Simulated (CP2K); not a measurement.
# GFN2-xTB run of CH4GaN (SMILES C=[N][GaH2])

Aim: the energy difference between two shapes of CH4GaN at GFN2-xTB, from 2 runs. 

The calculation is run with CP2K 2026.2.

3 further runs of the same task are left out: 1 that didn't finish, 2 set aside as unsound or not needed.

**1. Starting point**

The species is CH4GaN (7 atoms), meant as a singlet with charge 0. SMILES: `C=[N][GaH2]`. The shape is that of a PBE0-D4/def2-TZVP optimisation.

Bond lengths: C1–N2 1.242 Å, N2–Ga3 1.803 Å, C1–H4 1.101 Å, C1–H5 1.101 Å, Ga3–H6 1.556 Å, Ga3–H7 1.556 Å. Angles: C1–N2–Ga3 162.6°, N2–C1–H4 123.4°, N2–C1–H5 121.6°, N2–Ga3–H6 115.6°, N2–Ga3–H7 115.6°, H4–C1–H5 115.0°, H6–Ga3–H7 128.6°.

**2. Energy and gradient at GFN2-xTB**

Input file qs.inp:

```
&FORCE_EVAL
  METHOD QUICKSTEP
  &DFT
    CHARGE 0
    MULTIPLICITY 1
    &QS
      METHOD XTB
      EPS_DEFAULT 1.0E-10
      &XTB
        GFN_TYPE TBLITE
        &TBLITE
          METHOD GFN2
        &END TBLITE
        CHECK_ATOMIC_CHARGES F
      &END XTB
    &END QS
    &POISSON
      PERIODIC NONE
      POISSON_SOLVER ANALYTIC
    &END POISSON
    # self-consistent field
    &SCF
      SCF_GUESS ATOMIC
      EPS_SCF 1.0E-06
      MAX_SCF 150
      ADDED_MOS 8
      &DIAGONALIZATION
        ALGORITHM STANDARD
      &END DIAGONALIZATION
      &MIXING
        METHOD DIRECT_P_MIXING
        ALPHA 0.4
      &END MIXING
    &END SCF
    # extra output
    &PRINT
      &MOMENTS
        PERIODIC F
        REFERENCE COM
        MAX_MOMENT 1
      &END MOMENTS
      &MO ON
        ENERGIES T
        OCCUPATION_NUMBERS T
        NDIGITS 6
        &EACH
          QS_SCF 0
        &END EACH
        ADD_LAST NUMERIC
      &END MO
      &HIRSHFELD OFF
      &END HIRSHFELD
    &END PRINT
  &END DFT
  &SUBSYS
    # box in angstrom
    &CELL
      ABC [angstrom] 12.3 10 12
      PERIODIC NONE
    &END CELL
    &COORD
      C     -1.119700     0.099100    -0.980300
      N     -0.311300    -0.140700    -0.067900
      Ga     1.142300    -0.099700     0.998500
      H     -0.943900     0.853500    -1.763300
      H     -2.076800    -0.439300    -1.060100
      H      1.040600     0.837400     2.236500
      H      2.268800    -1.110200     0.636700
    &END COORD
    &TOPOLOGY
      &CENTER_COORDINATES
      &END CENTER_COORDINATES
    &END TOPOLOGY
  &END SUBSYS
  # extra output
  &PRINT
    &FORCES ON
    &END FORCES
  &END PRINT
&END FORCE_EVAL
&GLOBAL
  PROJECT_NAME qs
  RUN_TYPE ENERGY_FORCE
  PRINT_LEVEL MEDIUM
&END GLOBAL
```

Command:

```
OMP_NUM_THREADS=1 cp2k.psmp -i qs.inp -o qs.out
```

Log:

```text
CP2K| version string:                                       CP2K version 2026.2
[...]
 GLOBAL| Method name                                                        CP2K
[...]
 GLOBAL| Run type                                                   ENERGY_FORCE
[...]
                             - Atoms:                                          7
[...]
                             - Spherical basis functions:                     21
[...]
 Number of electrons:                                                         16
[...]
  *** SCF run converged in    15 steps ***
[...]
  Fermi energy:                                                -0.30184864856811
[...]
 TB_DIPOLE| Moment [Debye]         -0.58445002       0.23728726      -0.73737683
 TB_DIPOLE| Derivative [a.u.]       0.00000000       0.00000000       0.00000000
[...]
 ENERGY| Total FORCE_EVAL ( QS ) energy [hartree]             -8.235108627622758
 FORCES| Atomic forces [hartree/bohr]
 FORCES|   Atom     x               y               z               |f|
 FORCES|      1 -8.51598557E-03  2.45381058E-03 -9.53464005E-03   1.30173944E-02
 FORCES|      2  9.95681673E-03 -1.49256382E-03  9.47054020E-03   1.38223398E-02
 FORCES|      3 -1.55612500E-03  5.38271328E-04 -1.84512977E-03   2.47300725E-03
 FORCES|      4 -1.27288541E-03 -1.63602254E-03  1.01648823E-03   2.30869127E-03
 FORCES|      5  2.06067994E-03  1.09779189E-03  2.49657225E-04   2.34816473E-03
 FORCES|      6  1.37743780E-03 -3.20190902E-03 -1.91549494E-03   3.97727006E-03
 FORCES|      7 -2.04993849E-03  2.24062158E-03  2.55857909E-03   3.97101496E-03
 FORCES| Sum     8.19656842E-17  1.07552856E-16 -1.03649728E-16
 FORCES| Total atomic force                                       1.70379741E-16
[...]
```

Run time: 0.91 s. Hardware: 1 thread of Intel Xeon 6975P-C (Granite Rapids), shared host; peak memory 0.19 GiB.

**3. The distorted shape**

Input file mol.inp:

```
&GLOBAL
    PROJECT_NAME mol
    RUN_TYPE ENERGY_FORCE
    PRINT_LEVEL MEDIUM
&END GLOBAL
&FORCE_EVAL
    METHOD Quickstep
    &DFT
        &QS
            METHOD XTB
            EPS_DEFAULT 1.0E-10
            &XTB
                GFN_TYPE TBLITE
                &TBLITE
                    METHOD GFN2
                &END TBLITE
                CHECK_ATOMIC_CHARGES F
            &END XTB
        &END QS
        &POISSON
            PERIODIC NONE
            POISSON_SOLVER ANALYTIC
        &END POISSON
        &SCF
            SCF_GUESS ATOMIC
            EPS_SCF 1.0E-06
            MAX_SCF 150
            ADDED_MOS 8
            &DIAGONALIZATION
                ALGORITHM STANDARD
            &END DIAGONALIZATION
            &MIXING
                METHOD DIRECT_P_MIXING
                ALPHA 0.4
            &END MIXING
        &END SCF
        &PRINT
            &MOMENTS
                PERIODIC F
                REFERENCE COM
                MAX_MOMENT 1
            &END MOMENTS
            &MO ON
                ENERGIES T
                OCCUPATION_NUMBERS T
                NDIGITS 6
                &EACH
                    QS_SCF 0
                &END EACH
                ADD_LAST NUMERIC
            &END MO
            &HIRSHFELD OFF
            &END HIRSHFELD
        &END PRINT
    &END DFT
    &SUBSYS
        &CELL
            ABC 12.4 9.9 11.9
            PERIODIC NONE
        &END CELL
        &COORD
            C     -1.154788     0.038093    -0.988701
            N     -0.246326    -0.002817    -0.048649
            Ga     1.132030    -0.171534     1.058875
            H     -1.082128     0.772876    -1.731919
            H     -2.119732    -0.347985    -0.843333
            H      0.966906     0.847751     2.199708
            H      2.272501    -1.035365     0.509388
        &END COORD
        &TOPOLOGY
            &CENTER_COORDINATES
            &END CENTER_COORDINATES
        &END TOPOLOGY
    &END SUBSYS
    &PRINT
        &FORCES ON
        &END FORCES
    &END PRINT
&END FORCE_EVAL
```

Command:

```
OMP_NUM_THREADS=1 cp2k.psmp -i mol.inp -o mol.out
```

Log:

```text
CP2K| version string:                                       CP2K version 2026.2
[...]
 GLOBAL| Method name                                                        CP2K
[...]
 GLOBAL| Run type                                                   ENERGY_FORCE
[...]
                             - Atoms:                                          7
[...]
                             - Spherical basis functions:                     21
[...]
 Number of electrons:                                                         16
[...]
  *** SCF run converged in    16 steps ***
[...]
  Fermi energy:                                                -0.32147811262094
[...]
 TB_DIPOLE| Moment [Debye]         -0.81699110       0.05675540      -0.81858554
 TB_DIPOLE| Derivative [a.u.]       0.00000000       0.00000000       0.00000000
[...]
 ENERGY| Total FORCE_EVAL ( QS ) energy [hartree]             -8.224126912723891
 FORCES| Atomic forces [hartree/bohr]
 FORCES|   Atom     x               y               z               |f|
 FORCES|      1  5.27585839E-02  1.16487542E-02  7.02365432E-02   8.86133943E-02
 FORCES|      2 -3.92984988E-02 -6.08830697E-03 -4.74252144E-02   6.18917640E-02
 FORCES|      3 -3.88112749E-03  5.06713284E-03 -3.04262476E-03   7.07082395E-03
 FORCES|      4  6.68117837E-03  1.43736406E-02 -2.68811850E-02   3.12063742E-02
 FORCES|      5 -2.11389767E-02 -2.09505514E-02  2.15695407E-03   2.98401473E-02
 FORCES|      6  4.09047219E-03 -3.46439871E-03  1.23503022E-03   5.50084728E-03
 FORCES|      7  7.88368469E-04 -5.86270527E-04  3.72049662E-03   3.84802976E-03
 FORCES| Sum    -6.87384177E-17 -2.61292724E-17 -1.30104261E-18
 FORCES| Total atomic force                                       7.35486346E-17
[...]
```

It took 0.93 s on 1 thread of Intel Xeon 6975P-C (Granite Rapids), shared host; peak memory 0.19 GiB.

**4. Results**

At GFN2-xTB:

```
                                                  quantity        value
                                 first shape: total energy  -8.23511 Eh
    first shape: dipole moment (from atomic charges alone)       0.97 D
                                  first shape: HOMO energy     -9.85 eV
                                  first shape: LUMO energy     -7.32 eV
                                first shape: HOMO–LUMO gap      2.53 eV
                     first shape: largest force on an atom   0.711 eV/Å
                             distorted shape: total energy  -8.22413 Eh
distorted shape: dipole moment (from atomic charges alone)       1.16 D
                              distorted shape: HOMO energy     -9.84 eV
                              distorted shape: LUMO energy     -7.85 eV
                            distorted shape: HOMO–LUMO gap      1.98 eV
                 distorted shape: largest force on an atom   4.557 eV/Å
                    energy change with the atoms displaced     0.299 eV
```

In words: With the atoms displaced the energy rises by 0.30 eV (28.8 kJ/mol). The first shape isn't relaxed at this level, so the change isn't measured from a minimum. The largest force (first shape) is 0.71 eV/Å: the shape isn't a stationary point for this species at this level. The dipole (first shape) comes from point charges on the atoms alone, without atomic dipoles, so it is partial. The dipole (distorted shape) comes from point charges on the atoms alone, without atomic dipoles, so it is partial.
